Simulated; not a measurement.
# SiGe2C2: a trial structure relaxed

Where does this trial cell of SiGe2C2 go when cell and atoms are let free?

Program: an electronic-structure code. Level of theory: DFT PBE, scalar-relativistic, plane waves, PAW. These are calculated values, not measurements.

2 further runs of the same task are left out: 1 that didn't finish, 1 set aside as unsound or not needed.

### 1 The starting structure

The structure is trigonal, space group P-3m1 (No. 164). The conventional cell has a = 3.968 Å, b = 3.968 Å, c = 6.477 Å, α = 90.00°, β = 90.00°, γ = 120.00°. Si (site symmetry -3m) is surrounded by 6 C at 2.89 Å and 6 Ge at 3.27 Å. Ge (site symmetry 3m) is surrounded by 4 C at 2.36 to 2.38 Å and 3 Ge at 2.91 Å and 3 Si at 3.27 Å. C (site symmetry 3m) is surrounded by 4 Ge at 2.36 to 2.38 Å.

Coordinates:

```
Si Ge C
1.0
     3.96845    0.00000    0.00000
    -1.98423    3.43678    0.00000
     0.00000    0.00000    6.47679
Si Ge C
1 2 2
Direct
  0.00000 0.00000 0.00000
  0.33333 0.66667 0.63870
  0.66667 0.33333 0.36130
  0.33333 0.66667 0.27192
  0.66667 0.33333 0.72808
```

Recipe of the guess: species swapped into a database cell of LaAl2Ge2 (P-3m1, No. 164), with Si on the La sites, Ge on the Al sites and C on the Ge sites. Its size is a rough estimate.

### 2 Probe: one point on a coarse mesh

input.yaml reads:

```yaml
crystal:
  lattice:
    - [3.96845026, 0.0, 0.0]
    - [-1.98422513, 3.43677874, 0.0]
    - [0.0, 0.0, 6.47678507]
  atoms:
    - { symbol: Si, position: [0.0, 0.0, 0.0] }
    - { symbol: Ge, position: [0.33333333, 0.66666667, 0.63870001] }
    - { symbol: Ge, position: [0.66666667, 0.33333333, 0.36129999] }
    - { symbol: C, position: [0.33333333, 0.66666667, 0.27192] }
    - { symbol: C, position: [0.66666667, 0.33333333, 0.72808] }
basis:
  ecutwfc: 420
kpoints:
  mp_grid: { grid: [6, 6, 4] }
hamiltonian:
  xc: pbe
scf:
  occupations: { method: gaussian, width: 0.1 }
  lower_state_search: "off"
output:
  forces: true
  stress: true
  eigenvalues: true
```

Started as:

```
$ dft run input.yaml --threads 1 --pin off --max-ram 2560MiB --backend cpu --events-out ev --progress --plain --runs-dir out
```

The program printed, shortened:

```text
Warning: RAYON_NUM_THREADS=1 ignored (pool sized by the plan → 1); use --threads N
[...]
Pseudopotentials: kind: paw
Pseudopotential: Si, paw, valence charge 4, recommended cutoff 420 eV (normal), Si.paw
Pseudopotential: Ge, paw, valence charge 14, recommended cutoff 420 eV (normal), Ge.paw
Pseudopotential: C, paw, valence charge 4, recommended cutoff 420 eV (normal), C.paw
Functional definition: PBE
[...]
Crystal: 5 atoms, lattice volume = 88.335 Å³
Basis set: ecut = 420 eV, 1761 PW (Γ), exchange–correlation on 54×54×90 points (8 copies of the dense FFT grid, shifted against one another)
Bands: 25, of which v1, the nominal top of the filled ones, is band 20 counted from 1 (19 counted from 0)
Symmetry: 12 space group operations
[...]
SCF converged after 8 iterations
Free energy (F): -9718.813815 eV
[...]
E sigma→0 (E₀):  -9718.809962 eV
Entropy (-TS):   -0.007705 eV (-1.541 meV/atom)
Fermi energy:    7.316705 eV
[...]
--- Forces (eV/Å), atoms counted from 1 ---
  atom   1  Si     0.00000000    -0.00000000     0.00000000
  atom   2  Ge     0.00000000     0.00000000     0.79694401
  atom   3  Ge    -0.00000000    -0.00000000    -0.79694401
  atom   4  C      0.00000000     0.00000000     0.23560000
  atom   5  C      0.00000000    -0.00000000    -0.23560000
[...]
--- Stress (GPa, compression-positive) ---
      -15.769302       0.000000      -0.000000
        0.000000     -15.769302      -0.000000
       -0.000000      -0.000000      -9.163766
  P = ⅓ Tr σ = -13.5675 GPa (-135.675 kbar)
--- Band table (eV; the first three rows and the last of 24) ---
[... band rows left out ...]
[...]
```

Run time: 2.2 s. Hardware: 1 thread of AMD EPYC 7R43 (Zen 3), shared host; peak memory 0.39 GiB.

Read-out: pressure -13.6 GPa, largest force 0.80 eV/Å, gap on this mesh none (metal). A guess like this is first relaxed loosely on the coarse mesh.

### 3 A loose first relaxation

input.yaml: that of step 2 with these lines changed.

```diff
@@ -24 +24,6 @@
   eigenvalues: true
+relax:
+  adjacent_minimum: "off"
+  f_tol: 0.04
+  max_steps: 70
+  cell: { stress_tol: 0.4 }
```

Started as:

```
$ dft run input.yaml --threads 1 --pin off --max-ram 2560MiB --backend cpu --events-out ev --progress --plain --runs-dir out
```

The program printed:

```text
Warning: RAYON_NUM_THREADS=1 ignored (pool sized by the plan → 1); use --threads N
Engine: dft, x86_64-unknown-linux-gnu
[... 5 set-up lines as earlier in the session ...]
  parameter kappa = 0.804
  parameter beta = 0.06672455060314922
  exchange = pbe_x(kappa = kappa, mu = beta*pi^2/3)
  correlation = pbe_c(beta = beta)
Crystal: 5 atoms, lattice volume = 88.335 Å³
Basis set: ecut = 420 eV, 1761 PW (Γ), exchange–correlation on 54×54×90 points (8 copies of the dense FFT grid, shifted against one another)
Bands: 25, of which v1, the nominal top of the filled ones, is band 20 counted from 1 (19 counted from 0)
[... 1 set-up line as earlier in the session ...]
Space group: P-3m1 (ITA 164), of the structure as read, at distance tolerance 4.5e-5 Å
k-points: 24 of 144
Non-local potential: Si, projectors of the file, l = 0: 2, l = 1: 2, l = 2: 2
Non-local potential: Ge, projectors of the file, l = 0: 2, l = 1: 2, l = 2: 3, l = 3: 1
Non-local potential: C, projectors of the file, l = 0: 2, l = 1: 2, l = 2: 1
PAW form: soft (Blöchl's): semilocal exchange-correlation on the pseudo side does not see the compensation charge
PAW one-centre angular grid: Si, 110 points (default); XC on 64 Gauss nodes
PAW one-centre angular grid: Ge, 590 points (default); XC on 64 Gauss nodes
PAW one-centre angular grid: C, 110 points (default); XC on 64 Gauss nodes
Initial density: superposition of atomic densities (neutral atoms: chi_scale 0, normalization atom), corrected by the library's trained network
Initial wavefunctions: pseudopotential atomic-orbital guess
Functional: x = pbe(κ = 0.804, μ = 0.2195149727645171), c = pbe(β = 0.06672455060314922)
SCF iter   1: F=—  HF=-9718.819762 eV  |F-HF|=—  |Δ(HF+E_count)|=         —  Δρ=4.14e-3  dr2=3.14e-2  ethr=1.77e-3  ⟨swp⟩=5.7  Hψ=2571  notcnv=0
preconditioner: auto → Kerker (q_TF=auto, 2.391 Å⁻¹)  [metal: Δε(μ)=0.045 eV  Ē_g=7.459 eV  σ=0.100 eV  W_gap=0.25  n_scr=22 (ndim 8)  ℏωp=17.7 eV  f_vac=0.000  D(μ)=1.63/eV (n_scr^D=2)]
SCF iter   2: F=—  HF=-9718.814945 eV  |F-HF|=—  |Δ(HF+E_count)|=   4.82e-3  Δρ=1.84e-3  dr2=6.48e-3  ethr=7.86e-5  ⟨swp⟩=1.0  Hψ=792  notcnv=0
SCF iter   3: F=—  HF=-9718.814189 eV  |F-HF|=—  |Δ(HF+E_count)|=   7.56e-4  Δρ=7.28e-4  dr2=1.63e-3  ethr=1.62e-5  ⟨swp⟩=2.1  Hψ=1040  notcnv=0
SCF iter   4: F=—  HF=-9718.813914 eV  |F-HF|=—  |Δ(HF+E_count)|=   2.74e-4  Δρ=3.28e-4  dr2=3.19e-4  ethr=4.09e-6  ⟨swp⟩=2.4  Hψ=1089  notcnv=0
SCF iter   5: F=—  HF=-9718.813870 eV  |F-HF|=—  |Δ(HF+E_count)|=   4.43e-5  Δρ=2.00e-4  dr2=6.56e-5  ethr=7.97e-7  ⟨swp⟩=2.6  Hψ=1087  notcnv=0
SCF iter   6: F=—  HF=-9718.813813 eV  |F-HF|=—  |Δ(HF+E_count)|=   5.72e-5  Δρ=4.79e-5  dr2=2.83e-6  ethr=1.64e-7  ⟨swp⟩=2.0  Hψ=772  notcnv=0
SCF iter   7: F=—  HF=-9718.813815 eV  |F-HF|=—  |Δ(HF+E_count)|=   1.70e-6  Δρ=1.15e-5  dr2=1.42e-7  ethr=7.08e-9  ⟨swp⟩=2.0  Hψ=841  notcnv=0
SCF iter   8: F=-9718.813815 eV  HF=-9718.813815 eV  |F-HF|=9.77e-9  |Δ(HF+E_count)|=   1.17e-7  Δρ=3.08e-6  dr2=1.29e-8  ethr=2.50e-10  ⟨swp⟩=5.2  Hψ=2098  notcnv=0
SCF 1 converged in 8 iterations: F = -9718.813815 eV  dr2 = 1.29e-8
relax step   1: F+E_penalty+E_count = -9718.81381464 eV  Δ(F+E_penalty+E_count) = +0.000e0 eV  max|allowed force component| = 7.969e-1 eV/Å  Δτ_max = 0.0000 Å  P = -13.567 GPa  Ω = 88.335 Å³  (8 SCF iters, dr2 threshold 1.00e-7 eV, accepted)
Crystal: 5 atoms, lattice volume = 76.853 Å³
Basis set: ecut = 420 eV, 1521 PW (Γ), exchange–correlation on 54×54×90 points (8 copies of the dense FFT grid, shifted against one another)
Initial density: handed on by an earlier stage of this run
Initial wavefunctions: those handed on with the density
iter 1 solved again at ethr=3.07e-4 eV; its pass at ethr=3.10e-3 eV (dr2=1.23e-1 eV) is discarded
SCF iter   1: F=—  HF=-9719.793783 eV  |F-HF|=—  |Δ(HF+E_count)|=         —  Δρ=1.04e-2  dr2=1.24e-1  ethr=3.07e-4  ⟨swp⟩=1.0  Hψ=3136  notcnv=0
preconditioner: auto → Resta (q_TF=auto, 2.447 Å⁻¹)  ε∞=3.3  [insulator: Δε(μ)=0.099 eV  Ē_g=17.589 eV  σ=0.100 eV  W_gap=0.51  n_scr=22 (ndim 8)  ℏωp=26.8 eV  f_vac=0.000  D(μ)=1.62/eV (n_scr^D=8)  ε∞_Penn≈3.3]
SCF iter   2: F=—  HF=-9719.768355 eV  |F-HF|=—  |Δ(HF+E_count)|=   2.54e-2  Δρ=4.18e-3  dr2=1.58e-2  ethr=3.07e-4  ⟨swp⟩=2.0  Hψ=811  notcnv=0
SCF iter   3: F=—  HF=-9719.765348 eV  |F-HF|=—  |Δ(HF+E_count)|=   3.01e-3  Δρ=9.69e-4  dr2=7.41e-4  ethr=3.96e-5  ⟨swp⟩=2.0  Hψ=768  notcnv=0
SCF iter   4: F=—  HF=-9719.765387 eV  |F-HF|=—  |Δ(HF+E_count)|=   3.87e-5  Δρ=3.09e-4  dr2=8.66e-5  ethr=1.85e-6  ⟨swp⟩=2.1  Hψ=1046  notcnv=0
SCF iter   5: F=—  HF=-9719.765376 eV  |F-HF|=—  |Δ(HF+E_count)|=   1.01e-5  Δρ=1.08e-4  dr2=9.29e-6  ethr=2.16e-7  ⟨swp⟩=2.0  Hψ=1055  notcnv=0
SCF iter   6: F=—  HF=-9719.765379 eV  |F-HF|=—  |Δ(HF+E_count)|=   2.91e-6  Δρ=3.52e-5  dr2=1.06e-6  ethr=2.32e-8  ⟨swp⟩=2.0  Hψ=1049  notcnv=0
SCF iter   7: F=-9719.765380 eV  HF=-9719.765380 eV  |F-HF|=2.83e-8  |Δ(HF+E_count)|=   9.55e-7  Δρ=5.30e-6  dr2=1.81e-8  ethr=1.25e-9  ⟨swp⟩=5.1  Hψ=2447  notcnv=0
SCF 2 converged in 7 iterations: F = -9719.765380 eV  dr2 = 1.81e-8
relax step   2: F+E_penalty+E_count = -9719.76538037 eV  Δ(F+E_penalty+E_count) = -9.516e-1 eV  max|allowed force component| = 7.885e-1 eV/Å  Δτ_max = 0.0734 Å  P = -8.013 GPa  Ω = 76.853 Å³  energy of the carried Pulay correction = +8.741e-3 eV  (7 SCF iters, dr2 threshold 5.00e-7 eV, accepted)
Crystal: 5 atoms, lattice volume = 69.373 Å³
Basis set: ecut = 420 eV, 1299 PW (Γ), exchange–correlation on 54×54×90 points (8 copies of the dense FFT grid, shifted against one another)
iter 1 solved again at ethr=3.20e-4 eV; its pass at ethr=3.10e-3 eV (dr2=1.28e-1 eV) is discarded
SCF iter   1: F=—  HF=-9720.333541 eV  |F-HF|=—  |Δ(HF+E_count)|=         —  Δρ=1.26e-2  dr2=1.29e-1  ethr=3.20e-4  ⟨swp⟩=1.0  Hψ=3230  notcnv=0
preconditioner: auto → Resta (q_TF=auto, 2.489 Å⁻¹)  ε∞=3.4  [insulator: Δε(μ)=0.132 eV  Ē_g=18.022 eV  σ=0.100 eV  W_gap=0.60  n_scr=22 (ndim 8)  ℏωp=28.2 eV  f_vac=0.000  D(μ)=1.14/eV (n_scr^D=2)  ε∞_Penn≈3.4]
SCF iter   2: F=—  HF=-9720.308498 eV  |F-HF|=—  |Δ(HF+E_count)|=   2.50e-2  Δρ=5.67e-3  dr2=1.93e-2  ethr=3.20e-4  ⟨swp⟩=2.0  Hψ=829  notcnv=0
SCF iter   3: F=—  HF=-9720.305344 eV  |F-HF|=—  |Δ(HF+E_count)|=   3.15e-3  Δρ=1.21e-3  dr2=8.13e-4  ethr=4.81e-5  ⟨swp⟩=2.0  Hψ=759  notcnv=0
SCF iter   4: F=—  HF=-9720.305395 eV  |F-HF|=—  |Δ(HF+E_count)|=   5.02e-5  Δρ=3.33e-4  dr2=8.14e-5  ethr=2.03e-6  ⟨swp⟩=2.5  Hψ=1063  notcnv=0
SCF iter   5: F=—  HF=-9720.305422 eV  |F-HF|=—  |Δ(HF+E_count)|=   2.68e-5  Δρ=1.19e-4  dr2=8.50e-6  ethr=2.03e-7  ⟨swp⟩=2.0  Hψ=1077  notcnv=0
SCF iter   6: F=—  HF=-9720.305422 eV  |F-HF|=—  |Δ(HF+E_count)|=   6.62e-7  Δρ=4.07e-5  dr2=1.29e-6  ethr=2.12e-8  ⟨swp⟩=2.0  Hψ=1052  notcnv=0
SCF iter   7: F=-9720.305423 eV  HF=-9720.305423 eV  |F-HF|=2.87e-8  |Δ(HF+E_count)|=   8.23e-7  Δρ=6.58e-6  dr2=2.85e-8  ethr=1.25e-9  ⟨swp⟩=5.0  Hψ=2447  notcnv=0
SCF 3 converged in 7 iterations: F = -9720.305423 eV  dr2 = 2.85e-8
relax step   3: F+E_penalty+E_count = -9720.30542304 eV  Δ(F+E_penalty+E_count) = -5.400e-1 eV  max|allowed force component| = 3.325e-1 eV/Å  Δτ_max = 0.0975 Å  P = -0.223 GPa  Ω = 69.373 Å³  energy of the carried Pulay correction = +1.512e-2 eV  (7 SCF iters, dr2 threshold 5.00e-7 eV, accepted)
[... from here on, the SCF cycles and remarks between the steps are left out ...]
relax step   4: F+E_penalty+E_count = -9720.63501384 eV  Δ(F+E_penalty+E_count) = -3.296e-1 eV  max|allowed force component| = 5.199e-1 eV/Å  Δτ_max = 0.0795 Å  P = +4.110 GPa  Ω = 66.914 Å³  energy of the carried Pulay correction = +1.736e-2 eV  (7 SCF iters, dr2 threshold 5.00e-7 eV, accepted)
relax step   5: F+E_penalty+E_count = -9720.95081099 eV  Δ(F+E_penalty+E_count) = -3.158e-1 eV  max|allowed force component| = 6.409e-1 eV/Å  Δτ_max = 0.0620 Å  P = +3.015 GPa  Ω = 67.935 Å³  energy of the carried Pulay correction = +1.642e-2 eV  (7 SCF iters, dr2 threshold 5.00e-7 eV, accepted)
relax step   6: F+E_penalty+E_count = -9721.33984866 eV  Δ(F+E_penalty+E_count) = -3.890e-1 eV  max|allowed force component| = 1.354e0 eV/Å  Δτ_max = 0.0386 Å  P = +6.100 GPa  Ω = 66.111 Å³  energy of the carried Pulay correction = +1.810e-2 eV  (7 SCF iters, dr2 threshold 5.00e-7 eV, accepted)
relax step   7: F+E_penalty+E_count = -9721.80345962 eV  Δ(F+E_penalty+E_count) = -4.636e-1 eV  max|allowed force component| = 1.369e0 eV/Å  Δτ_max = 0.0586 Å  P = +0.215 GPa  Ω = 67.320 Å³  energy of the carried Pulay correction = +1.698e-2 eV  (7 SCF iters, dr2 threshold 5.00e-7 eV, accepted)
relax step   8: F+E_penalty+E_count = -9722.42566812 eV  Δ(F+E_penalty+E_count) = -6.222e-1 eV  max|allowed force component| = 1.224e0 eV/Å  Δτ_max = 0.1948 Å  P = -9.628 GPa  Ω = 67.137 Å³  energy of the carried Pulay correction = +1.715e-2 eV  (8 SCF iters, dr2 threshold 5.00e-7 eV, accepted)
relax step   9: F+E_penalty+E_count = -9723.13844193 eV  Δ(F+E_penalty+E_count) = -7.128e-1 eV  max|allowed force component| = 1.360e0 eV/Å  Δτ_max = 0.1937 Å  P = -10.458 GPa  Ω = 65.335 Å³  energy of the carried Pulay correction = +1.883e-2 eV  (7 SCF iters, dr2 threshold 5.00e-7 eV, accepted)
relax step  10: F+E_penalty+E_count = -9723.59240357 eV  Δ(F+E_penalty+E_count) = -4.540e-1 eV  max|allowed force component| = 6.340e-1 eV/Å  Δτ_max = 0.1930 Å  P = -3.370 GPa  Ω = 62.218 Å³  energy of the carried Pulay correction = +2.183e-2 eV  (7 SCF iters, dr2 threshold 5.00e-7 eV, accepted)
relax step  11: F+E_penalty+E_count = -9722.69965723 eV  Δ(F+E_penalty+E_count) = +8.927e-1 eV  max|allowed force component| = 3.053e0 eV/Å  Δτ_max = 0.1370 Å  P = +29.092 GPa  Ω = 54.976 Å³  energy of the carried Pulay correction = +2.929e-2 eV  (7 SCF iters, dr2 threshold 5.00e-7 eV, rejected (line search))
relax step  12: F+E_penalty+E_count = -9723.63717109 eV  Δ(F+E_penalty+E_count) = -4.477e-2 eV  max|allowed force component| = 1.412e-1 eV/Å  Δτ_max = 0.0672 Å  P = -2.924 GPa  Ω = 61.118 Å³  energy of the carried Pulay correction = +2.291e-2 eV  (9 SCF iters, accepted)
relax step  13: F+E_penalty+E_count = -9723.65135007 eV  Δ(F+E_penalty+E_count) = -1.418e-2 eV  max|allowed force component| = 7.008e-2 eV/Å  Δτ_max = 0.0108 Å  P = +0.268 GPa  Ω = 59.557 Å³  energy of the carried Pulay correction = +2.448e-2 eV  (6 SCF iters, dr2 threshold 5.00e-7 eV, accepted)
relax step  14: F+E_penalty+E_count = -9723.65247491 eV  Δ(F+E_penalty+E_count) = -1.125e-3 eV  max|allowed force component| = 2.871e-2 eV/Å  Δτ_max = 0.0027 Å  P = -0.122 GPa  Ω = 59.663 Å³  energy of the carried Pulay correction = +2.438e-2 eV  (5 SCF iters, dr2 threshold 5.00e-7 eV, accepted)
relax step  15: F+E_penalty+E_count = -9723.65996205 eV  Δ(F+E_penalty+E_count) = -7.487e-3 eV  max|allowed force component| = 2.895e-2 eV/Å  Δτ_max = 0.0000 Å  P = +0.071 GPa  Ω = 59.663 Å³  stress off target by 9.64e-1 GPa  SCF on the basis re-selected at this cell (its energy is not comparable with the rows above)  (6 SCF iters)
relax step  16: F+E_penalty+E_count = -9723.66146121 eV  Δ(F+E_penalty+E_count) = -1.499e-3 eV  max|allowed force component| = 6.000e-3 eV/Å  Δτ_max = 0.0134 Å  P = +0.193 GPa  Ω = 59.928 Å³  energy of the carried Pulay correction = -2.595e-4 eV  (5 SCF iters, dr2 threshold 5.00e-7 eV, accepted)
iter 1 solved again at ethr=2.49e-7 eV; its pass at ethr=3.10e-3 eV (dr2=9.96e-5 eV) is discarded
SCF iter   1: F=—  HF=-9723.661438 eV  |F-HF|=—  |Δ(HF+E_count)|=         —  Δρ=3.86e-4  dr2=2.17e-6  ethr=2.49e-7  ⟨swp⟩=2.6  Hψ=3974  notcnv=0
preconditioner: auto → Resta (q_TF=auto, 2.551 Å⁻¹)  ε∞=3.5  [insulator: Δε(μ)=0.121 eV  Ē_g=19.156 eV  σ=0.100 eV  W_gap=0.53  n_scr=24 (ndim 8)  ℏωp=30.3 eV  f_vac=0.000  D(μ)=1.28/eV (n_scr^D=4)  ε∞_Penn≈3.5]
SCF iter   2: F=—  HF=-9723.661703 eV  |F-HF|=—  |Δ(HF+E_count)|=   2.66e-4  Δρ=1.95e-4  dr2=5.60e-7  ethr=5.42e-9  ⟨swp⟩=2.7  Hψ=1097  notcnv=0
SCF iter   3: F=—  HF=-9723.661789 eV  |F-HF|=—  |Δ(HF+E_count)|=   8.59e-5  Δρ=3.21e-5  dr2=1.62e-7  ethr=1.40e-9  ⟨swp⟩=3.0  Hψ=1088  notcnv=0
SCF iter   4: F=-9723.661791 eV  HF=-9723.661791 eV  |F-HF|=3.09e-11  |Δ(HF+E_count)|=   2.19e-6  Δρ=1.86e-6  dr2=2.11e-9  ethr=8.00e-12  ⟨swp⟩=3.3  Hψ=2584  notcnv=0
SCF 17 converged in 4 iterations: F = -9723.661791 eV  dr2 = 2.11e-9
relax step  17: F+E_penalty+E_count = -9723.66179135 eV  Δ(F+E_penalty+E_count) = -3.301e-4 eV  max|allowed force component| = 5.744e-3 eV/Å  Δτ_max = 0.0000 Å  P = +0.201 GPa  Ω = 59.928 Å³  stress off target by 2.86e-1 GPa  SCF on the basis re-selected at this cell (its energy is not comparable with the rows above)  (4 SCF iters)
basis re-selected at this cell: Δ(F+E_penalty+E_count) = -3.301e-4 eV, ΔP = +0.008 GPa vs the last step (what re-selecting the basis moved, of the pressure what is left beyond the Pulay correction that the steps carried, after the strain that the cell walked since its last selection, with what the two solves' SCF thresholds leave and, on support functions, any second-order correction that the steps lacked; it is no measure of the basis error at this ecutwfc). This SCF's stress stands 2.86e-1 GPa from its target on what of the cell is left free (relax.cell.stress_tol is 4.00e-1 GPa) and its largest allowed force component is 5.74e-3 eV/Å (relax.f_tol is 4.00e-2 eV/Å): within both
SCF converged after 4 iterations
Free energy (F): -9723.661791 eV
Harris-Foulkes:  -9723.661791 eV  (|F-HF|=3.09e-11)
Internal energy: -9723.655390 eV  (E = F + TS)
E sigma→0 (E₀):  -9723.658591 eV
Entropy (-TS):   -0.006402 eV (-1.280 meV/atom)
Fermi energy:    12.353782 eV
--- Per-component energies (eV) ---
  E_band       = -138.783663
  E_kinetic    = 443.926890
  E_local      = -4647.355964  (includes V_loc(G=0)·N_el)
  E_nonlocal   = 909.684827
  E_hartree    = 2042.049027
  E_xc         = -304.951770
  E_vxc        = -298.577741  (∫ρ·V_xc dr)
  E_paw        = -4744.616815  (= ΣΔE_a)
  E_vpaw       = -630.560724  (= ΣTr[D̂ρ^β])
  E_aug_tail   = 0.000725  (compensation charges beyond the density's cutoff)
  E_ewald      = -3422.392310
  E_smearing   = -0.006402  (= −TS)
  E_closure    = -0.000000  (closes the sum)
  Σ components = -9723.661791   (vs F -9723.661791, Δ=0.00e0)
--- Forces (eV/Å), atoms counted from 1 ---
  atom   1  Si    -0.00000000    -0.00000000     0.00000000
  atom   2  Ge    -0.00000000    -0.00000000    -0.00292506
  atom   3  Ge    -0.00000000     0.00000000     0.00292506
  atom   4  C      0.00000000     0.00000000    -0.00574388
  atom   5  C      0.00000000    -0.00000000     0.00574388
  max |Σ_I F_I| component: 8.67e-19 eV/Å
--- Stress (GPa, compression-positive) ---
        0.286272       0.000000      -0.000000
        0.000000       0.286272      -0.000000
       -0.000000      -0.000000       0.030338
  P = ⅓ Tr σ = 0.2010 GPa (2.010 kbar)
--- Band table (eV; the first three rows and the last of 24) ---
  k-point 0: bands = ["-12.6574", "-12.6574", "-12.6540", "-12.6540", "-12.6186", "-12.6143", "-12.5850", "-12.5850", "-12.5694", "-12.5694", "-4.5769", "-2.4747", "0.7740", "6.1019", "7.3041", "11.1299", "11.1299", "11.5940", "11.5940", "14.0741", "16.6580", "16.7552", "17.2368", "17.2368", "18.7169"]
  k-point 1: bands = ["-12.6574", "-12.6574", "-12.6540", "-12.6540", "-12.6181", "-12.6147", "-12.5849", "-12.5849", "-12.5694", "-12.5694", "-4.5389", "-2.6367", "1.2698", "4.6083", "9.0025", "11.1375", "11.1375", "11.5870", "11.5870", "13.1705", "16.6175", "17.1362", "17.1362", "17.1685", "18.8884"]
  k-point 2: bands = ["-12.6574", "-12.6574", "-12.6540", "-12.6540", "-12.6174", "-12.6154", "-12.5849", "-12.5849", "-12.5695", "-12.5695", "-4.4971", "-2.7860", "2.0663", "3.3913", "10.8988", "11.1453", "11.1453", "11.5555", "11.5797", "11.5797", "16.6172", "17.0510", "17.0510", "17.4677", "19.0449"]
  k-point 23: bands = ["-12.6458", "-12.6458", "-12.6277", "-12.6150", "-12.6118", "-12.6083", "-12.6083", "-12.5985", "-12.5574", "-12.5574", "0.9061", "0.9061", "3.1428", "3.6139", "3.6139", "5.6027", "7.7921", "7.7921", "9.6816", "9.6816", "11.3615", "11.8124", "16.9479", "16.9479", "18.6810"]
--- Relaxed structure (15 steps of the walk, 14 accepted, 2 SCFs on fresh bases) ---
  F+E_penalty+E_count = -9723.66179135 eV   max|allowed force component| = 5.744e-3 eV/Å   (the final SCF, on the basis selected at the relaxed cell)
  cell:  # Å, volume = 59.9278 Å³
    - [3.0449607477343776, 1.192711934724647e-32, -4.089443319308744e-17]
    - [-1.5224803738671888, 2.6370133610644313, 2.044721659654372e-17]
    - [-6.674254103047199e-17, 2.4876513974564794e-49, 7.463361027363134]
  atoms:
    - { symbol: Si, position: [6.343185968564614e-34, -6.070871198357163e-35, 1.6538942312249345e-18] }
    - { symbol: Ge, position: [0.33333333333333326, 0.6666666666666665, 0.678810620306225] }
    - { symbol: Ge, position: [0.6666666666666666, 0.33333333333333326, 0.32118937969377453] }
    - { symbol: C, position: [0.3333333333333332, 0.6666666666666665, 0.1516658502130375] }
    - { symbol: C, position: [0.6666666666666666, 0.33333333333333326, 0.8483341497869625] }
```

Run time: 40 s. Hardware: 1 thread of AMD EPYC 7R43 (Zen 3), shared host; peak memory 0.43 GiB.

Step by step:

```csv
step,E - E(step 1) (eV/cell),largest force component (eV/Å),pressure (GPa),volume (Å³)
1,0.0000,0.7969,-13.57,88.33
2,-0.9516,0.7885,-8.01,76.85
3,-1.4916,0.3325,-0.22,69.37
4,-1.8212,0.5199,4.11,66.91
5,-2.1370,0.6409,3.01,67.94
6,-2.5260,1.3536,6.10,66.11
7,-2.9896,1.3694,0.21,67.32
8,-3.6119,1.2238,-9.63,67.14
9,-4.3246,1.3600,-10.46,65.33
10,-4.7786,0.6340,-3.37,62.22
11,-3.8858,3.0534,29.09,54.98
12,-4.8234,0.1411,-2.92,61.12
13,-4.8375,0.0701,0.27,59.56
14,-4.8387,0.0287,-0.12,59.66
15,-4.8461,0.0289,0.07,59.66
16,-4.8476,0.0060,0.19,59.93
17,-4.8480,0.0057,0.20,59.93
```

Step 1 is the start. Steps 15, 17 each repeat the geometry before them on a plane-wave basis chosen anew, so the energy can jump there without any move. Step 11 was tried and not accepted.

|  | before | after | change |
| --- | --- | --- | --- |
| a (Å) | 3.968 | 3.045 | -23.3 % |
| b (Å) | 3.968 | 3.045 | -23.3 % |
| c (Å) | 6.477 | 7.463 | +15.2 % |
| volume (Å³/atom) | 17.67 | 11.99 | -32.2 % |
| shortest distance (Å) | 2.363 | 2.091 | -11.5 % |
| space group (0.01 Å) | P-3m1 | P-3m1 | same |

Forces and stress were held to the start's 12 operations: a distortion of lower symmetry was not tested.

(Part 1 of 2 ends here.)
